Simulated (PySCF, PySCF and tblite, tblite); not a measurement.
# C₇H₁₁N: a path driven as rotation about a bond, and NMR exchange, part 2 of 2

PySCF and tblite. Atoms count from 0.

### 8 Shieldings, saddle of leg 1: PBE0/pcSseg-1

What the job is given:

```
{"job": {"kind": "nmr", "xc": "PBE0", "basis": "pcSseg-1", "pop": false}, "charge": 0, "multiplicity": 1}
C      3.206222     0.724758     0.200696
C      2.139950     0.006031     0.494771
N      0.888769     0.235166    -0.120834
C     -0.201740     0.577845     0.680891
C     -1.361931     0.111908     0.224266
C     -2.735025     0.361797     0.739819
C     -1.107036    -0.702506    -1.022573
C      0.426881    -0.795000    -1.053822
H      3.155548     1.523279    -0.519318
H      4.157960     0.543291     0.668300
H      2.189043    -0.805767     1.223821
H     -0.029159     1.207558     1.535852
H     -3.340565     0.871145    -0.011446
H     -3.230786    -0.579744     0.980296
H     -2.699909     0.977387     1.635106
H     -1.490765    -0.181583    -1.904091
H     -1.582609    -1.684369    -0.982226
H      0.845870    -0.603503    -2.044469
H      0.769281    -1.787696    -0.725039
```

Log:

```text
coarse grid: 15488 points
cycle   1  E = -327.5308520874  dE =  1.167e+00  |g| = 4.206e-01  |ddm| = 3.952e+00
cycle   2  E = -327.5228147834  dE =  8.037e-03  |g| = 4.664e-01  |ddm| = 9.028e-01
cycle   3  E = -327.5766625433  dE = -5.385e-02  |g| = 1.138e-01  |ddm| = 5.139e-01
cycle   4  E = -327.5795726391  dE = -2.910e-03  |g| = 4.035e-02  |ddm| = 1.436e-01
cycle   5  E = -327.5799513635  dE = -3.787e-04  |g| = 1.017e-02  |ddm| = 4.705e-02
cycle   6  E = -327.5799711752  dE = -1.981e-05  |g| = 3.015e-03  |ddm| = 1.155e-02
cycle   7  E = -327.5799729814  dE = -1.806e-06  |g| = 4.074e-04  |ddm| = 2.424e-03
final grid: 148544 points
cycle   8  E = -327.6276568149  dE = -4.176e-05  |g| = 8.211e-03  |ddm| = 3.447e-02
cycle   9  E = -327.6276545353  dE =  2.280e-06  |g| = 8.796e-03  |ddm| = 1.826e-02
cycle  10  E = -327.6276749211  dE = -2.039e-05  |g| = 9.655e-04  |ddm| = 1.008e-02
cycle  11  E = -327.6276751335  dE = -2.124e-07  |g| = 2.395e-04  |ddm| = 1.022e-03
cycle  12  E = -327.6276751448  dE = -1.130e-08  |g| = 1.051e-04  |ddm| = 2.402e-04
cycle  13  E = -327.6276751473  dE = -2.492e-09  |g| = 2.995e-05  |ddm| = 1.186e-04
cycle  14  E = -327.6276751475  dE = -1.953e-10  |g| = 1.203e-05  |ddm| = 4.031e-05
converged SCF energy = -327.6276751475

GIAO shielding tensors (ppm)
atom      isotropic    diamagn.    paramagn.     s11        s22        s33       span
  0 C       60.602     252.559    -191.957    -56.591     82.027    156.370    212.962
  1 C       35.523     253.247    -217.724    -81.699     67.192    121.076    202.774
  2 N      157.538     327.936    -170.398    115.329    133.075    224.209    108.881
  3 C       46.444     252.989    -206.545    -40.865     76.515    103.682    144.547
  4 C       69.863     266.146    -196.283    -22.928     93.983    138.535    161.463
  5 C      170.389     243.509     -73.120    154.792    168.401    187.973     33.181
  6 C      148.373     249.904    -101.530    123.173    151.620    170.327     47.153
  7 C      130.469     246.710    -116.241     95.885    126.334    169.189     73.304
  8 H       26.051      31.586      -5.535     21.928     25.418     30.808      8.880
  9 H       26.401      28.159      -1.758     23.436     25.809     29.959      6.523
 10 H       25.715      30.825      -5.110     23.688     24.731     28.726      5.037
 11 H       26.249      34.260      -8.011     24.166     26.622     27.960      3.794
 12 H       30.008      27.792       2.217     25.477     27.849     36.699     11.223
 13 H       29.972      27.887       2.085     25.484     27.970     36.463     10.979
 14 H       29.720      28.814       0.907     25.349     28.390     35.422     10.073
 15 H       29.068      31.214      -2.146     24.818     27.535     34.851     10.033
 16 H       29.224      31.332      -2.109     25.134     27.805     34.732      9.598
 17 H       28.096      30.818      -2.722     23.787     27.109     33.392      9.605
 18 H       28.818      31.380      -2.561     23.998     28.738     33.718      9.720
```

Run time: 32 s. Hardware: 1 thread of AMD EPYC 7B13, shared host; peak memory 0.88 GiB.

This run: HOMO -5.25 eV, LUMO 0.19 eV; dipole 0.56 D.

Orbitals, density, ELF and potential are computed afterwards from the orbital file.

Frontier orbitals at PBE0/pcSseg-1, with the share of their density that lies nearest to each atom:

```csv
orbital,energy (eV),lies on
HOMO,-5.25,N2 34 %; C4 27 %; C3 13 %
LUMO,0.19,"C0, C1 about 28 % each; H8, H9, H10 about 8 % each"
```

ELF in a plane through or near 10 of the atoms.

Ten even steps from ' ' (0.00) to '@' (1.00):
```
                                                        
                                                        
                                                        
                        ..****      ==##--              
                ..      **@@@@==  --@@@@@@--            
          ....--**++..  ##@@@@**  ++@@@@@@++            
      ..####++++####--  ==@@@@++  --@@@@%%--            
      ++@@@@%%**%%%%++  ::**::++--==**==++::            
      **@@@@%%==%%##++****++--%%--%%**--**++            
      --%%@@##..%%++****--%%==**++==%%++**==            
        --++++##%%++**==::++  ++##**--::::..            
          ..++####--..++%%**==**%%**..                  
            --++::    ==::--@@::**++::                  
              ..    ..####--%%++==**--                  
                    ::%%%%**----++==::                  
                    ..**##::    ....                    
                      ::::                              
                                                        
                                                        
                                                        
```
The map spans 13.5 Å across and 9.3 Å up, centred on the molecule. Atoms in the plane (x, y in Å): C0 (-3.2, 0.5), N2 (-0.9, 0.0), C3 (0.2, 0.9), C4 (1.4, 0.3), C5 (2.7, 0.9), C6 (1.1, -1.2), C7 (-0.4, -1.3), H9 (-4.2, 0.8), H11 (0.0, 2.0), H14 (2.7, 1.9).

On the surface of density 0.002 e/bohr³ the electrostatic potential runs from -1.10 V near N2 to 0.73 V near H9.

### 9 Shieldings, end: PBE0/pcSseg-1

What the job is given:

```
{"job": {"kind": "nmr", "xc": "PBE0", "basis": "pcSseg-1", "pop": false}, "charge": 0, "multiplicity": 1}
C      2.924834     0.895307     0.766228
C      2.279855     0.016154    -0.000133
N      0.929072    -0.136089    -0.128635
C     -0.071811     0.575578     0.502749
C     -1.293170     0.169924     0.153529
C     -2.609777     0.684856     0.615155
C     -1.181558    -0.961357    -0.841762
C      0.338273    -1.136562    -1.005262
H      2.420289     1.608511     1.391667
H      3.997899     0.915653     0.780768
H      2.840615    -0.680551    -0.611378
H      0.187183     1.358442     1.189669
H     -3.192952     1.059690    -0.227281
H     -3.188452    -0.109891     1.088166
H     -2.473582     1.491032     1.331173
H     -1.666983    -0.705296    -1.786549
H     -1.658183    -1.868719    -0.463069
H      0.660418    -0.967544    -2.038974
H      0.668055    -2.138461    -0.708160
```

Log:

```text
coarse grid: 15488 points
cycle   1  E = -327.5335725421  dE =  1.238e+00  |g| = 4.594e-01  |ddm| = 3.987e+00
cycle   2  E = -327.5049604284  dE =  2.861e-02  |g| = 5.793e-01  |ddm| = 9.548e-01
cycle   3  E = -327.5874133486  dE = -8.245e-02  |g| = 1.390e-01  |ddm| = 5.634e-01
cycle   4  E = -327.5919795745  dE = -4.566e-03  |g| = 3.338e-02  |ddm| = 1.592e-01
cycle   5  E = -327.5922243342  dE = -2.448e-04  |g| = 9.917e-03  |ddm| = 3.832e-02
cycle   6  E = -327.5922449575  dE = -2.062e-05  |g| = 3.667e-03  |ddm| = 1.115e-02
cycle   7  E = -327.5922481305  dE = -3.173e-06  |g| = 8.424e-04  |ddm| = 3.710e-03
final grid: 148544 points
cycle   8  E = -327.6394493329  dE = -4.457e-05  |g| = 8.524e-03  |ddm| = 3.666e-02
cycle   9  E = -327.6394438283  dE =  5.505e-06  |g| = 9.800e-03  |ddm| = 1.919e-02
cycle  10  E = -327.6394683507  dE = -2.452e-05  |g| = 1.589e-03  |ddm| = 1.121e-02
cycle  11  E = -327.6394689543  dE = -6.035e-07  |g| = 2.588e-04  |ddm| = 1.573e-03
cycle  12  E = -327.6394689681  dE = -1.384e-08  |g| = 1.064e-04  |ddm| = 2.721e-04
cycle  13  E = -327.6394689706  dE = -2.498e-09  |g| = 3.027e-05  |ddm| = 1.065e-04
cycle  14  E = -327.6394689708  dE = -1.854e-10  |g| = 1.411e-05  |ddm| = 3.941e-05
converged SCF energy = -327.6394689708

GIAO shielding tensors (ppm)
atom      isotropic    diamagn.    paramagn.     s11        s22        s33       span
  0 C      106.116     255.622    -149.506     18.949    127.390    172.009    153.059
  1 C       49.608     248.671    -199.063    -58.920     74.632    133.113    192.033
  2 N      139.734     332.933    -193.199     75.123    132.132    211.946    136.823
  3 C       56.447     252.465    -196.018    -37.216     82.069    124.488    161.704
  4 C       69.525     266.570    -197.045    -21.125     92.510    137.190    158.314
  5 C      169.954     243.603     -73.649    154.354    167.635    187.872     33.518
  6 C      150.262     250.311    -100.049    127.038    152.268    171.479     44.441
  7 C      134.841     246.057    -111.216     97.089    135.010    172.423     75.334
  8 H       27.832      33.537      -5.706     24.943     26.173     32.379      7.437
  9 H       27.870      28.174      -0.304     25.869     25.978     31.764      5.895
 10 H       25.733      29.862      -4.129     22.344     25.522     29.334      6.991
 11 H       25.518      35.699     -10.181     22.562     24.914     29.077      6.515
 12 H       29.940      27.951       1.989     25.518     27.787     36.516     10.998
 13 H       29.948      27.965       1.983     25.530     27.809     36.506     10.976
 14 H       29.630      29.180       0.450     25.099     28.403     35.389     10.290
 15 H       29.101      30.984      -1.883     24.755     27.874     34.673      9.918
 16 H       29.101      30.993      -1.892     24.752     27.876     34.676      9.923
 17 H       28.005      30.650      -2.645     23.302     27.520     33.194      9.892
 18 H       28.006      30.663      -2.657     23.308     27.523     33.188      9.880
```

It took 24 s on 1 thread of AMD EPYC 7B13, shared host; peak memory 0.87 GiB.

Key values: HOMO -4.92 eV, LUMO 0.41 eV; dipole 1.72 D.

### 10 Single-point energy: PBE0/pcSseg-1

What the job is given:

```
{"job": {"kind": "sp", "xc": "PBE0", "basis": "pcSseg-1", "pop": false}, "charge": 0, "multiplicity": 1}
C      3.256820     0.742980     0.310829
C      2.175877    -0.002523     0.450693
N      0.925595     0.273154    -0.155533
C      0.782118     0.116396    -1.532904
C     -0.110331     0.944602    -2.071092
C     -0.601694     1.000951    -3.474533
C     -0.661329     1.844655    -0.989790
C      0.220433     1.500032     0.222312
H      3.254047     1.632464    -0.298603
H      4.183235     0.494806     0.798110
H      2.187532    -0.902626     1.058104
H      1.347398    -0.657768    -2.020962
H     -1.671105     0.788062    -3.516986
H     -0.446488     1.995481    -3.895187
H     -0.077572     0.274901    -4.090797
H     -1.711758     1.611574    -0.795507
H     -0.600853     2.900790    -1.261210
H     -0.364261     1.314535     1.127762
H      0.932660     2.306928     0.438828
```

Log:

```text
coarse grid: 15488 points
cycle   1  E = -327.5261090167  dE =  1.168e+00  |g| = 4.187e-01  |ddm| = 3.955e+00
cycle   2  E = -327.5173374578  dE =  8.772e-03  |g| = 4.688e-01  |ddm| = 9.010e-01
cycle   3  E = -327.5712311275  dE = -5.389e-02  |g| = 1.199e-01  |ddm| = 5.246e-01
cycle   4  E = -327.5744564022  dE = -3.225e-03  |g| = 4.179e-02  |ddm| = 1.528e-01
cycle   5  E = -327.5748634158  dE = -4.070e-04  |g| = 9.482e-03  |ddm| = 4.914e-02
cycle   6  E = -327.5748808226  dE = -1.741e-05  |g| = 3.120e-03  |ddm| = 1.258e-02
cycle   7  E = -327.5748828547  dE = -2.032e-06  |g| = 4.508e-04  |ddm| = 2.815e-03
final grid: 148544 points
cycle   8  E = -327.6227961165  dE = -4.922e-05  |g| = 8.377e-03  |ddm| = 3.476e-02
cycle   9  E = -327.6227945204  dE =  1.596e-06  |g| = 8.816e-03  |ddm| = 1.836e-02
cycle  10  E = -327.6228148394  dE = -2.032e-05  |g| = 9.251e-04  |ddm| = 1.034e-02
cycle  11  E = -327.6228150038  dE = -1.644e-07  |g| = 3.629e-04  |ddm| = 1.172e-03
cycle  12  E = -327.6228150311  dE = -2.733e-08  |g| = 1.248e-04  |ddm| = 4.027e-04
cycle  13  E = -327.6228150348  dE = -3.688e-09  |g| = 2.855e-05  |ddm| = 1.430e-04
cycle  14  E = -327.6228150350  dE = -1.899e-10  |g| = 6.682e-06  |ddm| = 3.505e-05
converged SCF energy = -327.6228150350
```

Wall time 12 s (1 thread of AMD EPYC 7B13, shared host); peak memory 0.68 GiB.

This run: HOMO -5.11 eV, LUMO 0.06 eV; dipole 0.74 D.

### 11 Barriers, rates and exchange

What the job is given:

```
{"job": {"smiles": "C=CN1C=C(C)CC1", "charge": 0, "mult": 1, "motion": "rotation", "what": "enamine", "atoms": [1, 2], "drives": [{"terms": [["t", [0, 1, 2, 3], 0.25], ["t", [0, 1, 2, 7], 0.25], ["t", [10, 1, 2, 3], 0.25], ["t", [10, 1, 2, 7], 0.25]], "by": 180, "n": 12}], "flip": [1, 2], "study": "path", "level": {"kind": "nmr", "xc": "PBE0", "basis": "pcSseg-1"}, "fields": [270, 400, 700], "first": 5, "seed": 846, "kind": "path"}, "charge": 0, "multiplicity": 1}
C      3.236424     0.126960    -0.048720
C      2.126597     0.394144     0.639956
N      0.851164     0.147169     0.230041
C     -0.300765     0.420034     0.939130
C     -1.407796     0.066933     0.284620
C     -2.825117     0.198869     0.714917
C     -1.027249    -0.529768    -1.050305
C      0.510077    -0.457627    -1.046630
H      3.220726    -0.323565    -1.024128
H      4.200630     0.360002     0.361321
H      2.184736     0.849141     1.620400
H     -0.222884     0.871496     1.912057
H     -3.383761     0.819126     0.012572
H     -3.308924    -0.778325     0.747682
H     -2.884062     0.650262     1.701831
H     -1.459943     0.041330    -1.875188
H     -1.386634    -1.557670    -1.139519
H      0.896629     0.159445    -1.864909
H      0.970347    -1.448704    -1.122591
```

Log:

```text
stationary points (kcal/mol above the start)
  n  kind          group   xTB      DFT    lowest mode
  0  minimum      Cs       0.00     0.00      74.4
  1  saddle       C1      11.12     9.95    -143.3
  2  saddle       C1      11.87    12.79    -172.2
  3  minimum      Cs       1.41     2.53      74.2

GFN2-xTB energies: T/K, barrier G, reaction G (kcal/mol), k forward, k back (1/s)
 150.00    10.64     1.23    0.00212      0.131
 200.00    10.71     1.20       18.5        376
 250.00    10.81     1.16   4.44e+03   4.62e+04
 298.15    10.91     1.13   1.56e+05   1.05e+06
 350.00    11.04     1.10   2.44e+06   1.18e+07
 400.00    11.17     1.07   1.77e+07    6.8e+07
 500.00    11.46     1.01   2.89e+08      8e+08

PBE0/pcSseg-1 + D3(BJ) energies: T/K, barrier G, reaction G (kcal/mol), k forward, k back (1/s)
 150.00     9.47     2.35     0.0982        262
 200.00     9.55     2.32        306   1.04e+05
 250.00     9.64     2.28   3.88e+04   3.85e+06
 298.15     9.75     2.25   8.95e+05   4.02e+07
 350.00     9.87     2.22   1.01e+07   2.46e+08
 400.00    10.01     2.19   5.82e+07   9.16e+08
 500.00    10.30     2.13   6.89e+08   5.89e+09
```

Barriers by level (kcal/mol; entropies in cal/(mol K)). Zero-point and thermal terms come from xTB in every row. ΔG‡ leaves symmetry out; the rate counts equivalent paths (a factor of 2) and all 2 saddles; effective ΔG‡, where given, is the barrier that would give that rate by Eyring's equation alone:

```csv
level,ΔE‡,with zero-point,ΔH‡,ΔS‡,ΔG‡ (298 K),ΔE of reaction,k at 298 K (1/s),effective ΔG‡
GFN2-xTB,11.11,10.53,10.09,-2.8,10.91,1.41,1.6e+05,10.37
PBE0/pcSseg-1 + D3(BJ),9.95,9.37,8.93,-2.8,9.75,2.53,9e+05,9.33
```

Sites that the driver pairs across this motion, and where their lines would merge (no couplings; faster rotations or exchange between molecules can average them sooner):

```csv
nucleus,sites: shielding (ppm),proton frequency (MHz),spread (Hz),coalescence (K),lines at 298 K
$^{13}$C,C3: 50.9; C3 (end): 56.4,700,972,not given,–
$^{13}$C,C7: 139.4; C7 (end): 134.8,700,806,not given,–
$^{15}$N,N2: 129.2; N2 (end): 139.7,700,744,not given,–
$^{13}$C,C4: 72.0; C4 (end): 69.5,700,441,not given,–
$^{1}$H,H10: 25.26; H10 (end): 25.73,700,333,not given,–
$^{1}$H,H8: 28.25; H8 (end): 27.83,700,294,not given,–
$^{1}$H,H11: 25.89; H11 (end): 25.52,700,258,not given,–
$^{13}$C,C1: 48.5; C1 (end): 49.6,700,201,not given,–
```

A dash: the driver gave no coalescence for this row (it judged the minor form too scarce).

Rows that set an atom against itself at the end compare its shielding in the two forms.

### 12 Outcome

This closing draws on all 2 parts.

| quantity | value |
| --- | --- |
| barrier (PBE0/pcSseg-1 + D3(BJ)) | ΔE‡ 9.9, ΔG‡(298 K) 9.8 kcal/mol |
| barrier (GFN2-xTB) | ΔE‡ 11.1 kcal/mol |
| rate at 298 K | 9e+05 s⁻¹ |
| end of the path | 2.5 kcal/mol from the start |

What this shows: DFT puts the top 9.9 kcal/mol above the start (xTB: 11.1); the rate from the DFT barrier is 9e+05 s⁻¹ at 298 K. An error of 1.4 kcal/mol changes that rate tenfold.
